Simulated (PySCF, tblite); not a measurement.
# C2H7FGeO2SSi, an adsorbate on a surface model (Si site with back bonds O[GeH3], O, F): infrared bands, interaction energy, NMR shifts and core binding energies, part 4 of 4

tblite 0.8.0 and PySCF 2.14.0. Atoms count from 0, parts from 1. Earlier steps stand in the parts before.

## (9) Interaction energy: PBE0/def2-SVP

The job: settings as JSON, then the geometry in Å.

```
{"job": {"kind": "inter", "xc": "PBE0", "basis": "def2-SVP", "scf": {"damp": 0.9, "max_cycle": 59}}, "charge": 0, "multiplicity": 1, "parts": [{"atoms": "0-10", "charge": 0, "multiplicity": 1}, {"atoms": "11-14", "charge": 0, "multiplicity": 1}]}
Si    -0.875103    -0.833400    -0.087491
O      0.506747    -0.043444    -0.134011
Ge     1.069094     1.613648    -0.399309
O     -2.051304     0.131557     0.443283
F     -1.249219    -1.269706    -1.590449
S     -0.712878    -2.587071     1.099198
H      0.727482     1.952561    -1.812839
H      2.530955     1.433061    -0.134965
H      0.375031     2.459937     0.618917
H     -2.916039    -0.223425     0.636295
H      0.273035    -3.129150     0.406287
C     -2.109476     3.758472    -2.250334
C     -1.999272     2.924533    -1.401767
H     -2.200428     4.491334    -2.996899
H     -1.942843     2.180131    -0.658394
```

With the program's defaults for keys left out, this is: PBE0/def2-SVP interaction energy, counterpoise and uncorrected, gas phase.

Standard output:

```text
part 1, own basis, geometry of the cluster
damping 0.90 in the first 6 cycles
final grid: 97592 points
cycle   1  E = -3016.5130581458  dE =  1.822e-01  |g| = 1.115e+00  |ddm| = 3.446e+00
cycle   2  E = -3016.6009692032  dE = -8.791e-02  |g| = 8.584e-01  |ddm| = 1.705e-01
cycle   3  E = -3016.6534717276  dE = -5.250e-02  |g| = 6.597e-01  |ddm| = 1.348e-01
cycle   4  E = -3016.6846281935  dE = -3.116e-02  |g| = 5.071e-01  |ddm| = 1.060e-01
cycle   5  E = -3016.7030794937  dE = -1.845e-02  |g| = 3.903e-01  |ddm| = 8.312e-02
cycle   6  E = -3016.6821272953  dE =  2.095e-02  |g| = 5.324e-01  |ddm| = 6.766e-01
cycle   7  E = -3016.6344240819  dE =  4.770e-02  |g| = 7.483e-01  |ddm| = 8.471e-01
cycle   8  E = -3016.7306289847  dE = -9.620e-02  |g| = 4.766e-02  |ddm| = 4.881e-01
cycle   9  E = -3016.7310349634  dE = -4.060e-04  |g| = 1.198e-02  |ddm| = 4.583e-02
cycle  10  E = -3016.7310597704  dE = -2.481e-05  |g| = 3.690e-03  |ddm| = 1.102e-02
cycle  11  E = -3016.7310625953  dE = -2.825e-06  |g| = 6.109e-04  |ddm| = 4.007e-03
cycle  12  E = -3016.7310626466  dE = -5.137e-08  |g| = 1.688e-04  |ddm| = 4.648e-04
cycle  13  E = -3016.7310626520  dE = -5.406e-09  |g| = 5.913e-05  |ddm| = 1.946e-04
cycle  14  E = -3016.7310626526  dE = -5.721e-10  |g| = 1.387e-05  |ddm| = 4.855e-05
converged SCF energy = -3016.7310626526

part 2, own basis, geometry of the cluster
damping 0.90 in the first 6 cycles
final grid: 33160 points
cycle   1  E = -77.1467425222  dE =  1.241e-01  |g| = 2.762e-01  |ddm| = 2.190e+00
cycle   2  E = -77.1533441033  dE = -6.602e-03  |g| = 2.280e-01  |ddm| = 6.139e-02
cycle   3  E = -77.1577942051  dE = -4.450e-03  |g| = 1.885e-01  |ddm| = 5.128e-02
cycle   4  E = -77.1607972978  dE = -3.003e-03  |g| = 1.561e-01  |ddm| = 4.299e-02
cycle   5  E = -77.1628277107  dE = -2.030e-03  |g| = 1.295e-01  |ddm| = 3.618e-02
cycle   6  E = -77.1648099631  dE = -1.982e-03  |g| = 9.383e-02  |ddm| = 2.967e-01
cycle   7  E = -77.1656712679  dE = -8.613e-04  |g| = 7.463e-02  |ddm| = 1.587e-01
cycle   8  E = -77.1672553529  dE = -1.584e-03  |g| = 1.227e-03  |ddm| = 7.355e-02
cycle   9  E = -77.1672552699  dE =  8.308e-08  |g| = 1.355e-03  |ddm| = 1.893e-03
cycle  10  E = -77.1672557447  dE = -4.749e-07  |g| = 1.578e-04  |ddm| = 1.086e-03
cycle  11  E = -77.1672557515  dE = -6.711e-09  |g| = 1.733e-06  |ddm| = 1.463e-04
cycle  12  E = -77.1672557515  dE = -1.094e-12  |g| = 5.288e-07  |ddm| = 2.661e-06
converged SCF energy = -77.1672557515

part 1, own basis, relaxed alone
damping 0.90 in the first 6 cycles
final grid: 97592 points
cycle   1  E = -3016.5135255560  dE =  2.059e-01  |g| = 1.111e+00  |ddm| = 3.446e+00
cycle   2  E = -3016.6013494561  dE = -8.782e-02  |g| = 8.540e-01  |ddm| = 1.734e-01
cycle   3  E = -3016.6536685643  dE = -5.232e-02  |g| = 6.555e-01  |ddm| = 1.369e-01
cycle   4  E = -3016.6846325950  dE = -3.096e-02  |g| = 5.032e-01  |ddm| = 1.075e-01
cycle   5  E = -3016.7029198541  dE = -1.829e-02  |g| = 3.869e-01  |ddm| = 8.422e-02
cycle   6  E = -3016.6816071706  dE =  2.131e-02  |g| = 5.315e-01  |ddm| = 6.845e-01
cycle   7  E = -3016.6324349701  dE =  4.917e-02  |g| = 7.526e-01  |ddm| = 8.656e-01
cycle   8  E = -3016.7300707906  dE = -9.764e-02  |g| = 4.801e-02  |ddm| = 4.997e-01
cycle   9  E = -3016.7304831454  dE = -4.124e-04  |g| = 1.232e-02  |ddm| = 4.672e-02
cycle  10  E = -3016.7305096094  dE = -2.646e-05  |g| = 3.778e-03  |ddm| = 1.137e-02
cycle  11  E = -3016.7305125543  dE = -2.945e-06  |g| = 6.147e-04  |ddm| = 4.145e-03
cycle  12  E = -3016.7305126097  dE = -5.538e-08  |g| = 1.791e-04  |ddm| = 5.014e-04
cycle  13  E = -3016.7305126159  dE = -6.203e-09  |g| = 6.002e-05  |ddm| = 2.080e-04
cycle  14  E = -3016.7305126165  dE = -6.034e-10  |g| = 1.412e-05  |ddm| = 5.043e-05
converged SCF energy = -3016.7305126165

part 2, own basis, relaxed alone
damping 0.90 in the first 6 cycles
final grid: 33160 points
cycle   1  E = -77.1464769772  dE =  1.278e-01  |g| = 2.769e-01  |ddm| = 2.196e+00
cycle   2  E = -77.1531071175  dE = -6.630e-03  |g| = 2.286e-01  |ddm| = 6.158e-02
cycle   3  E = -77.1575778900  dE = -4.471e-03  |g| = 1.890e-01  |ddm| = 5.145e-02
cycle   4  E = -77.1605956970  dE = -3.018e-03  |g| = 1.565e-01  |ddm| = 4.314e-02
cycle   5  E = -77.1626364492  dE = -2.041e-03  |g| = 1.299e-01  |ddm| = 3.631e-02
cycle   6  E = -77.1646282911  dE = -1.992e-03  |g| = 9.412e-02  |ddm| = 2.980e-01
cycle   7  E = -77.1654982299  dE = -8.699e-04  |g| = 7.476e-02  |ddm| = 1.590e-01
cycle   8  E = -77.1670864884  dE = -1.588e-03  |g| = 8.352e-04  |ddm| = 7.367e-02
cycle   9  E = -77.1670866740  dE = -1.856e-07  |g| = 7.277e-05  |ddm| = 1.056e-03
cycle  10  E = -77.1670866739  dE =  8.302e-11  |g| = 8.471e-05  |ddm| = 1.727e-04
cycle  11  E = -77.1670866758  dE = -1.877e-09  |g| = 3.649e-06  |ddm| = 6.338e-05
cycle  12  E = -77.1670866758  dE = -3.425e-12  |g| = 1.275e-07  |ddm| = 3.456e-06
converged SCF energy = -77.1670866758

cluster
damping 0.90 in the first 6 cycles
final grid: 130752 points
cycle   1  E = -3093.9015637838  dE = -4.945e-03  |g| = 1.402e-02  |ddm| = 5.245e-01
cycle   2  E = -3093.9015815512  dE = -1.777e-05  |g| = 1.204e-02  |ddm| = 4.916e-03
cycle   3  E = -3093.9015949325  dE = -1.338e-05  |g| = 1.040e-02  |ddm| = 4.429e-03
cycle   4  E = -3093.9016051313  dE = -1.020e-05  |g| = 9.022e-03  |ddm| = 4.001e-03
cycle   5  E = -3093.9016129863  dE = -7.855e-06  |g| = 7.863e-03  |ddm| = 3.622e-03
cycle   6  E = -3093.9016401017  dE = -2.712e-05  |g| = 3.585e-03  |ddm| = 3.287e-02
cycle   7  E = -3093.9016410167  dE = -9.151e-07  |g| = 3.398e-03  |ddm| = 8.442e-03
cycle   8  E = -3093.9016432752  dE = -2.258e-06  |g| = 1.007e-03  |ddm| = 3.526e-03
cycle   9  E = -3093.9016434703  dE = -1.952e-07  |g| = 3.202e-04  |ddm| = 8.880e-04
cycle  10  E = -3093.9016434943  dE = -2.399e-08  |g| = 1.018e-04  |ddm| = 3.157e-04
cycle  11  E = -3093.9016434966  dE = -2.333e-09  |g| = 3.442e-05  |ddm| = 1.183e-04
cycle  12  E = -3093.9016434969  dE = -2.551e-10  |g| = 9.141e-06  |ddm| = 3.724e-05
converged SCF energy = -3093.9016434969

part 1 in the basis of the cluster
damping 0.90 in the first 6 cycles
final grid: 130752 points
cycle   1  E = -3016.7330576712  dE = -1.997e-03  |g| = 8.295e-03  |ddm| = 3.826e-01
cycle   2  E = -3016.7330637646  dE = -6.093e-06  |g| = 6.753e-03  |ddm| = 2.679e-03
cycle   3  E = -3016.7330679573  dE = -4.193e-06  |g| = 5.586e-03  |ddm| = 2.421e-03
cycle   4  E = -3016.7330709453  dE = -2.988e-06  |g| = 4.695e-03  |ddm| = 2.200e-03
cycle   5  E = -3016.7330731451  dE = -2.200e-06  |g| = 4.006e-03  |ddm| = 2.005e-03
cycle   6  E = -3016.7330798991  dE = -6.754e-06  |g| = 3.007e-03  |ddm| = 1.835e-02
cycle   7  E = -3016.7330781322  dE =  1.767e-06  |g| = 4.400e-03  |ddm| = 6.344e-03
cycle   8  E = -3016.7330816878  dE = -3.556e-06  |g| = 1.787e-04  |ddm| = 3.122e-03
cycle   9  E = -3016.7330816936  dE = -5.866e-09  |g| = 8.714e-05  |ddm| = 2.526e-04
cycle  10  E = -3016.7330816949  dE = -1.277e-09  |g| = 3.234e-05  |ddm| = 9.796e-05
cycle  11  E = -3016.7330816951  dE = -1.965e-10  |g| = 6.933e-06  |ddm| = 3.514e-05
converged SCF energy = -3016.7330816951

part 2 in the basis of the cluster
damping 0.90 in the first 6 cycles
final grid: 130752 points
cycle   1  E = -77.1678195587  dE = -5.643e-04  |g| = 3.081e-03  |ddm| = 1.571e-01
cycle   2  E = -77.1678207122  dE = -1.153e-06  |g| = 2.675e-03  |ddm| = 1.024e-03
cycle   3  E = -77.1678216091  dE = -8.970e-07  |g| = 2.335e-03  |ddm| = 9.217e-04
cycle   4  E = -77.1678223142  dE = -7.050e-07  |g| = 2.048e-03  |ddm| = 8.317e-04
cycle   5  E = -77.1678228735  dE = -5.593e-07  |g| = 1.805e-03  |ddm| = 7.517e-04
cycle   6  E = -77.1678251309  dE = -2.257e-06  |g| = 7.217e-04  |ddm| = 6.819e-03
cycle   7  E = -77.1678251879  dE = -5.695e-08  |g| = 6.499e-04  |ddm| = 1.490e-03
cycle   8  E = -77.1678252941  dE = -1.062e-07  |g| = 2.185e-04  |ddm| = 6.886e-04
cycle   9  E = -77.1678253062  dE = -1.216e-08  |g| = 3.834e-05  |ddm| = 1.830e-04
cycle  10  E = -77.1678253067  dE = -4.281e-10  |g| = 4.251e-06  |ddm| = 3.807e-05
converged SCF energy = -77.1678253067

Interaction energy (kcal/mol)
  counterpoise       -0.462
  uncorrected        -2.088
  dispersion part     0.000
  deformation        -0.451
  binding            -0.913

Decomposition of the uncorrected value (kcal/mol)
  electrostatic      -3.044
  Pauli               4.109
  orbital            -3.153
  dispersion          0.000

Charge of each part in the cluster: 0.004 -0.004
```

Run time: 43 s. Hardware: 1 thread of Intel Xeon 6975P-C, shared host; peak memory 0.71 GiB.

Despite heavy damping, the SCF converged in each of its 7 runs, the longest in 14 cycles.


In short: -0.46 kcal/mol with counterpoise, basis-set superposition error 1.63.

## (10) Interaction energy: minimum 2 of the search, PBE0-D3(BJ)/def2-SVP

The job: settings as JSON, then the geometry in Å.

```
{"job": {"kind": "inter", "xc": "PBE0", "basis": "def2-SVP", "disp": "d3bj"}, "charge": 0, "multiplicity": 1, "parts": [{"atoms": "0-10", "charge": 0, "multiplicity": 1}, {"atoms": "11-14", "charge": 0, "multiplicity": 1}]}
Si    -0.654089    -0.719492    -0.192689
O      0.871696    -0.296038    -0.007879
Ge     1.429038     1.383642     0.082689
O     -1.538230     0.623399    -0.058800
F     -0.836497    -1.300828    -1.679360
S     -1.271779    -2.215433     1.181173
H      0.926612     2.078301    -1.143333
H      2.908681     1.189658     0.131424
H      0.841224     1.952265     1.334457
H     -2.491471     0.587514    -0.097919
H     -0.417658    -3.133678     0.763774
C      2.874834    -0.015206    -2.761696
C      3.080874    -1.171304    -2.978980
H      2.703860     1.011603    -2.602426
H      3.258099    -2.189605    -3.163021
```

With the program's defaults for keys left out, this is: PBE0-D3(BJ)/def2-SVP interaction energy, counterpoise and uncorrected, gas phase.

Standard output:

```text
part 1, own basis, geometry of the cluster
coarse grid: 48168 points
cycle   1  E = -3016.5140013164  dE =  2.091e-01  |g| = 1.110e+00  |ddm| = 3.447e+00
cycle   2  E = -3016.2499558973  dE =  2.640e-01  |g| = 1.629e+00  |ddm| = 2.006e+00
cycle   3  E = -3016.7254876461  dE = -4.755e-01  |g| = 1.564e-01  |ddm| = 1.295e+00
cycle   4  E = -3016.7299103548  dE = -4.423e-03  |g| = 5.711e-02  |ddm| = 1.712e-01
cycle   5  E = -3016.7304468778  dE = -5.365e-04  |g| = 1.656e-02  |ddm| = 4.716e-02
cycle   6  E = -3016.7305004730  dE = -5.360e-05  |g| = 2.570e-03  |ddm| = 1.701e-02
cycle   7  E = -3016.7305014173  dE = -9.444e-07  |g| = 6.596e-04  |ddm| = 2.059e-03
final grid: 97592 points
cycle   8  E = -3016.7304407543  dE = -2.054e-08  |g| = 8.464e-04  |ddm| = 1.796e-03
cycle   9  E = -3016.7304406429  dE =  1.114e-07  |g| = 1.175e-03  |ddm| = 1.539e-03
cycle  10  E = -3016.7304408831  dE = -2.402e-07  |g| = 9.816e-05  |ddm| = 8.695e-04
cycle  11  E = -3016.7304408850  dE = -1.837e-09  |g| = 8.788e-06  |ddm| = 9.028e-05
cycle  12  E = -3016.7304408849  dE =  2.092e-11  |g| = 4.715e-06  |ddm| = 1.069e-05
converged SCF energy = -3016.7304408849

part 2, own basis, geometry of the cluster
coarse grid: 3416 points
cycle   1  E = -77.1321852836  dE =  1.259e-01  |g| = 2.794e-01  |ddm| = 2.190e+00
cycle   2  E = -77.1402128351  dE = -8.028e-03  |g| = 2.157e-01  |ddm| = 5.933e-01
cycle   3  E = -77.1531667143  dE = -1.295e-02  |g| = 9.482e-03  |ddm| = 2.112e-01
cycle   4  E = -77.1531899309  dE = -2.322e-05  |g| = 4.455e-03  |ddm| = 1.424e-02
cycle   5  E = -77.1531909629  dE = -1.032e-06  |g| = 3.996e-03  |ddm| = 6.044e-03
cycle   6  E = -77.1531951352  dE = -4.172e-06  |g| = 2.794e-05  |ddm| = 2.924e-03
final grid: 33160 points
cycle   7  E = -77.1672109703  dE = -1.006e-05  |g| = 2.608e-03  |ddm| = 1.220e-02
cycle   8  E = -77.1672117607  dE = -7.905e-07  |g| = 2.122e-03  |ddm| = 4.855e-03
cycle   9  E = -77.1672130718  dE = -1.311e-06  |g| = 6.691e-05  |ddm| = 2.087e-03
cycle  10  E = -77.1672130713  dE =  4.594e-10  |g| = 7.424e-05  |ddm| = 1.061e-04
cycle  11  E = -77.1672130728  dE = -1.402e-09  |g| = 1.243e-05  |ddm| = 6.169e-05
cycle  12  E = -77.1672130728  dE = -3.948e-11  |g| = 2.541e-07  |ddm| = 9.079e-06
converged SCF energy = -77.1672130728

part 1, own basis, relaxed alone: E = -3016.7305126165 (as before)

part 2, own basis, relaxed alone: E = -77.1670866758 (as before)

cluster
final grid: 130752 points
cycle   1  E = -3093.8957797819  dE = -2.196e-03  |g| = 2.042e-02  |ddm| = 3.252e-01
cycle   2  E = -3093.8955364948  dE =  2.433e-04  |g| = 3.812e-02  |ddm| = 5.125e-02
cycle   3  E = -3093.8958977687  dE = -3.613e-04  |g| = 4.588e-03  |ddm| = 3.001e-02
cycle   4  E = -3093.8959024963  dE = -4.728e-06  |g| = 1.888e-03  |ddm| = 5.158e-03
cycle   5  E = -3093.8959032250  dE = -7.286e-07  |g| = 5.622e-04  |ddm| = 1.801e-03
cycle   6  E = -3093.8959032946  dE = -6.965e-08  |g| = 1.091e-04  |ddm| = 5.566e-04
cycle   7  E = -3093.8959032974  dE = -2.756e-09  |g| = 3.593e-05  |ddm| = 1.383e-04
cycle   8  E = -3093.8959032976  dE = -2.524e-10  |g| = 6.348e-06  |ddm| = 3.436e-05
converged SCF energy = -3093.8959032976

part 1 in the basis of the cluster
final grid: 130752 points
cycle   1  E = -3016.7312317798  dE = -7.951e-04  |g| = 2.403e-03  |ddm| = 2.215e-01
cycle   2  E = -3016.7312338944  dE = -2.115e-06  |g| = 2.131e-03  |ddm| = 1.034e-02
cycle   3  E = -3016.7312346040  dE = -7.097e-07  |g| = 9.464e-04  |ddm| = 2.259e-03
cycle   4  E = -3016.7312347721  dE = -1.680e-07  |g| = 1.593e-04  |ddm| = 8.080e-04
cycle   5  E = -3016.7312347769  dE = -4.826e-09  |g| = 4.088e-05  |ddm| = 1.608e-04
cycle   6  E = -3016.7312347772  dE = -3.151e-10  |g| = 4.895e-06  |ddm| = 3.521e-05
converged SCF energy = -3016.7312347772

part 2 in the basis of the cluster
final grid: 130752 points
cycle   1  E = -77.1677376318  dE = -5.252e-04  |g| = 3.133e-03  |ddm| = 1.333e-01
cycle   2  E = -77.1677432203  dE = -5.588e-06  |g| = 1.647e-03  |ddm| = 9.596e-03
cycle   3  E = -77.1677439034  dE = -6.832e-07  |g| = 7.706e-04  |ddm| = 2.302e-03
cycle   4  E = -77.1677439710  dE = -6.755e-08  |g| = 6.111e-04  |ddm| = 9.768e-04
cycle   5  E = -77.1677440694  dE = -9.845e-08  |g| = 2.631e-05  |ddm| = 4.640e-04
cycle   6  E = -77.1677440696  dE = -1.904e-10  |g| = 1.986e-06  |ddm| = 2.512e-05
converged SCF energy = -77.1677440696

Interaction energy (kcal/mol)
  counterpoise        0.282
  uncorrected        -0.552
  dispersion part    -1.648
  deformation        -0.043
  binding             0.239

Decomposition of the uncorrected value (kcal/mol)
  electrostatic       0.260
  Pauli               2.291
  orbital            -1.455
  dispersion         -1.648

Charge of each part in the cluster: -0.000 0.000
```

Run time: 26 s. Hardware: 1 thread of Intel Xeon 6975P-C, shared host; peak memory 0.71 GiB.

Counterpoise interaction energy: 0.28 kcal/mol.

## (11) Side by side

Energies in kcal/mol, with wall time:

```
                                          run  counterpoise  BSSE  electrostatic  Pauli  orbital  dispersion  time
                         PBE0-D3(BJ)/def2-SVP         -2.33  1.63          -3.04   4.11    -3.15       -1.87  30 s
                        TPSSh-D3(BJ)/def2-SVP         -2.11  1.64          -2.88   4.80    -3.19       -2.48  47 s
                                PBE0/def2-SVP         -0.46  1.63          -3.04   4.11    -3.15           –  43 s
minimum 2 of the search, PBE0-D3(BJ)/def2-SVP          0.28  0.83           0.26   2.29    -1.46       -1.65  26 s
```

## (12) Comparing the runs: NMR shifts

Shifts (ppm) of some atoms, chosen among heavy atoms and hydrogens apart, with basis size and wall time:

```
          run   C11    H9    H10    Si0    O3    O1      F4  functions  time
PBE0/pcSseg-1  78.3  2.44   0.73  -49.3  62.3  35.8  -117.9        209  46 s
   WP04/6-31G  60.2  1.74  -0.19  -15.6  24.9   3.7  -153.8        112  25 s
```

## (13) Summary of results

The summary covers parts 1 to 4.

| quantity | value |
| --- | --- |
| binding energy (GFN2-xTB) | -3.71 kcal/mol |
| strongest single infrared mode (GFN2-xTB) | 1042 cm⁻¹ |
| interaction energy, counterpoise (PBE0-D3(BJ)/def2-SVP) | -2.33 kcal/mol |
| superposition error | 1.63 kcal/mol |
| binding energy (with deformation) | -2.57 kcal/mol |
| ΔG of binding, 298 K, 1 atm (xTB thermal terms) | +6.8 kcal/mol |
| ¹³C shifts against TMS (PBE0/pcSseg-1) | 80.9, 78.3 ppm |
| ¹H shifts against TMS (PBE0/pcSseg-1) | 5.69, 5.28, 5.10, 2.44, 2.20, 1.15, 0.73 ppm |
| ²⁹Si shifts against TMS (PBE0/pcSseg-1) | -49.3 ppm |
| ¹⁷O shifts against H2O (PBE0/pcSseg-1) | 62.3, 35.8 ppm |
| ⁷³Ge shifts against GeMe4 (PBE0/pcSseg-1) | -64 ppm |
| ¹⁹F shifts against CFCl3 (PBE0/pcSseg-1) | -117.9 ppm |
| largest proton shift on binding | H14, +1.17 ppm |
| O1s binding energies, SCAN/pcX-2 (standing for 1 of 2 atoms) | O3 539.42 eV |
| S2p binding energies, SCAN/pcX-2 | S5 169.98 eV |
| range of the interaction energy over the runs of this table | -2.33 to 0.28 kcal/mol |
| range of the shift of O3 | 24.9 to 62.3 ppm |

In the structure that the search hands on, at its xTB geometry, the leading contact, judged by the atoms' radii, is H14···O3 (weak hydrogen bond, 2.33 Å). No mode is clearly imaginary at GFN2-xTB; the softest is at -6 cm⁻¹, numerical noise about zero. The attractive terms split as orbital 39 %, electrostatic 38 %, dispersion 23 %, against 4.11 kcal/mol of Pauli repulsion. The terms sum to the uncorrected energy, so the orbital term holds the superposition error. The superposition error is 70 % of the corrected value, so this basis is small for the task. With harmonic xTB thermal terms the free energy of binding in the gas phase is about +6.8 kcal/mol; soft modes make that rough. The geometry is that of tight binding, not a minimum at this level, so the binding values are rough. A part with a negative deformation was relaxed at another level. On binding (GIAO PBE0/pcSseg-1 NMR shielding, non-relativistic, gas phase), H14 moves most among the protons, 1.17 ppm downfield. The interaction energy runs from -2.33 (PBE0-D3(BJ)/def2-SVP) to 0.28 kcal/mol (minimum 2 of the search, PBE0-D3(BJ)/def2-SVP). Some runs hold a dispersion term and some don't. Spin-orbit coupling is left out, which matters for shieldings and couplings at and beside the heavy atoms. A capped cluster stands for the solid here, so long-range fields and strain are missing, and bands or shifts of the capping hydrogens have no counterpart in it.
